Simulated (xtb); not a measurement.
**GFN2-xTB run of BSiH3BrOF (SMILES OB(F)[SiH2]Br)**

Wanted: a geometry optimisation of BSiH3BrOF. 

Program for the calculation: xtb 6.7.1.

2 further runs of the same task are left out: 2 set aside as unsound or not needed.

### Step 1. The structure to begin with

BSiH3BrOF: 8 atoms, total charge 0, spin state singlet. As SMILES, `OB(F)[SiH2]Br`. All atoms were displaced at random from a relaxed shape. The run starts from this shape.

Bond lengths: O1–B2 1.233 Å, B2–F3 1.465 Å, B2–Si4 2.129 Å, Si4–Br5 2.143 Å, O1–H6 1.030 Å, Si4–H7 1.410 Å, Si4–H8 1.446 Å. Angles: O1–B2–F3 119.8°, O1–B2–Si4 127.3°, F3–B2–Si4 112.9°, B2–Si4–Br5 102.7°, B2–O1–H6 109.6°, B2–Si4–H7 110.3°, B2–Si4–H8 110.3°, Br5–Si4–H7 110.6°, Br5–Si4–H8 109.6°, H7–Si4–H8 112.8°.

### Step 2. A structure relaxation at GFN2-xTB

xcontrol reads:

```
$opt
   hessian=swart
$end
```

struc.xyz reads:

```xyz
8
BBrFH3OSi
O      0.958920     0.781690     1.503760
B      0.767500    -0.209650     0.796660
F      1.562690    -1.420800     1.012270
Si    -0.549050    -0.370340    -0.869240
Br    -1.485770     1.555980    -0.917260
H      0.408200     1.574370     1.144910
H      0.183920    -0.596040    -2.052900
H     -1.546640    -1.388250    -0.624800
```

Launch:

```sh
$ xtb struc.xyz -I xcontrol --gfn2 -o normal > xtb.out
```

The program printed:

```text
* xtb version 6.7.1
[...]
          :  # basis functions                  35          :
[...]
          :  # electrons                        30          :
[...]
          :  Hamiltonian                  GFN2-xTB          :
[...]
          :  net charge                          0          :
          :  unpaired electrons                  0          :
[...]
   *** convergence criteria satisfied after 16 iterations ***
[...]
   *** GEOMETRY OPTIMIZATION CONVERGED AFTER 21 ITERATIONS ***
[...]
   *** convergence criteria satisfied after 3 iterations ***
[...]
         ::                     SUMMARY                     ::
         :::::::::::::::::::::::::::::::::::::::::::::::::::::
         :: total energy             -17.507688150952 Eh    ::
         :: gradient norm              0.000942452156 Eh/a0 ::
         :: HOMO-LUMO gap              3.937253374256 eV    ::
         ::.................................................::
         :: SCC energy               -17.587298789799 Eh    ::
         :: -> isotropic ES            0.075110968734 Eh    ::
         :: -> anisotropic ES         -0.006405214643 Eh    ::
         :: -> anisotropic XC         -0.022049733610 Eh    ::
         :: -> dispersion             -0.004970358491 Eh    ::
         :: repulsion energy           0.079610638847 Eh    ::
         :: add. restraining           0.000000000000 Eh    ::
         :: total charge               0.000000000000 e     ::
         :::::::::::::::::::::::::::::::::::::::::::::::::::::
[...]
        15        2.0000           -0.4123775             -11.2214 (HOMO)
        16                         -0.2676861              -7.2841 (LUMO)
[...]
     #   Z          covCN         q      C6AA      α(0)
     1   8 O        1.594    -0.427    21.416     6.245
     2   5 B        2.444     0.404    18.564     7.737
     3   9 F        0.723    -0.302    12.352     4.150
     4  14 Si       3.598     0.438    99.655    19.175
     5  35 Br       0.827    -0.251   191.786    22.328
     6   1 H        0.805     0.328     0.643     1.260
     7   1 H        0.918    -0.095     5.395     3.633
     8   1 H        0.918    -0.095     5.398     3.634
[...]
     #   Z sym  total        # sym  WBO       # sym  WBO       # sym  WBO
 ---------------------------------------------------------------------------
     1   8 O    2.258 --     2 B    1.314     6 H    0.872
     2   5 B    3.315 --     1 O    1.314     3 F    1.046     4 Si   0.837
     3   9 F    1.115 --     2 B    1.046
     4  14 Si   3.696 --     5 Br   1.074     8 H    0.891     7 H    0.891
                             2 B    0.837
     5  35 Br   1.170 --     4 Si   1.074
     6   1 H    0.893 --     1 O    0.872
     7   1 H    0.991 --     4 Si   0.891
     8   1 H    0.991 --     4 Si   0.891
 ---------------------------------------------------------------------------
[...]
molecular dipole:
                 x           y           z       tot (Debye)
 q only:       -0.186       0.146      -0.133
   full:        0.587      -1.188       0.076       3.374
molecular quadrupole (traceless):
[...]
          | TOTAL ENERGY              -17.507688150952 Eh   |
          | GRADIENT NORM               0.000942452156 Eh/α |
          | HOMO-LUMO GAP               3.937253374256 eV   |
           -------------------------------------------------
[...]
```

Standard error:

```text
normal termination of xtb
```

It also wrote xtbopt.xyz:

```text
8
 energy: -17.507688150952 gnorm: 0.000942452156 xtb: 6.7.1
O            0.95656004194811        0.80483374496788        1.48419090009865
B            0.77730334124278       -0.26712825142032        0.71903874208040
F            1.53891339192459       -1.31299757018210        1.05322535865021
Si          -0.46310659577186       -0.45170794883410       -0.80776845152773
Br          -1.48080981591313        1.54572318339495       -0.96012869303990
H            0.45955283690347        1.61015015577455        1.32928994319469
H            0.10151761467408       -0.62617915377569       -2.14637364034157
H           -1.59016081500804       -1.37573415992518       -0.67807415911475
```

Run time: 0.58 s. Hardware: 1 thread of Intel Xeon at 2.50GHz (Skylake/Cascade Lake), shared host.

The path in brief:

| step | energy from the first frame kept (eV) |
| --- | --- |
| 0 | 0.0000 |
| 1 | -0.5784 |
| 2 | -0.7622 |
| 3 | -0.8389 |
| 4 | -0.8617 |
| 5 | -0.8789 |
| 6 | -0.8819 |
| 7 | -0.8853 |
| 8 | -0.8871 |
| 9 | -0.8884 |
| 10 | -0.8890 |
| 11 | -0.8893 |
| 12 | -0.8895 |
| 13 | -0.8897 |
| 14 | -0.8899 |
| 15 | -0.8901 |
| 16 | -0.8902 |
| 17 | -0.8904 |
| 18 | -0.8906 |
| 19 | -0.8908 |
| 20 | -0.8909 |

After the run. Bond lengths: O1–B2 1.329 Å, B2–F3 1.336 Å, B2–Si4 1.976 Å, Si4–Br5 2.247 Å, O1–H6 0.959 Å, Si4–H7 1.463 Å, Si4–H8 1.463 Å. Angles: O1–B2–F3 114.2°, O1–B2–Si4 127.2°, F3–B2–Si4 118.6°, B2–Si4–Br5 104.7°, B2–O1–H6 121.0°, B2–Si4–H7 118.4°, B2–Si4–H8 118.3°, Br5–Si4–H7 102.6°, Br5–Si4–H8 102.6°, H7–Si4–H8 107.6°.

### Step 3. Summary of results

At GFN2-xTB:

```
                      quantity          value
       total energy at the end   -17.50769 Eh
                 dipole moment         3.37 D
                   HOMO energy      -11.22 eV
                   LUMO energy       -7.28 eV
                 HOMO–LUMO gap        3.94 eV
             dispersion energy  -13.05 kJ/mol
mean polarisability (D4 model)     68.2 bohr³
```

**Reading.** At the final geometry: Bond lengths: O1–B2 1.329 Å, B2–F3 1.336 Å, B2–Si4 1.976 Å, Si4–Br5 2.247 Å, O1–H6 0.959 Å, Si4–H7 1.463 Å, Si4–H8 1.463 Å. Angles: O1–B2–F3 114.2°, O1–B2–Si4 127.2°, F3–B2–Si4 118.6°, B2–Si4–Br5 104.7°, B2–O1–H6 121.0°, B2–Si4–H7 118.4°, B2–Si4–H8 118.3°, Br5–Si4–H7 102.6°, Br5–Si4–H8 102.6°, H7–Si4–H8 107.6°. The optimisation took 21 steps and changed the energy by -0.891 eV. Mulliken charges run from -0.43 on O1 to +0.44 on Si4.
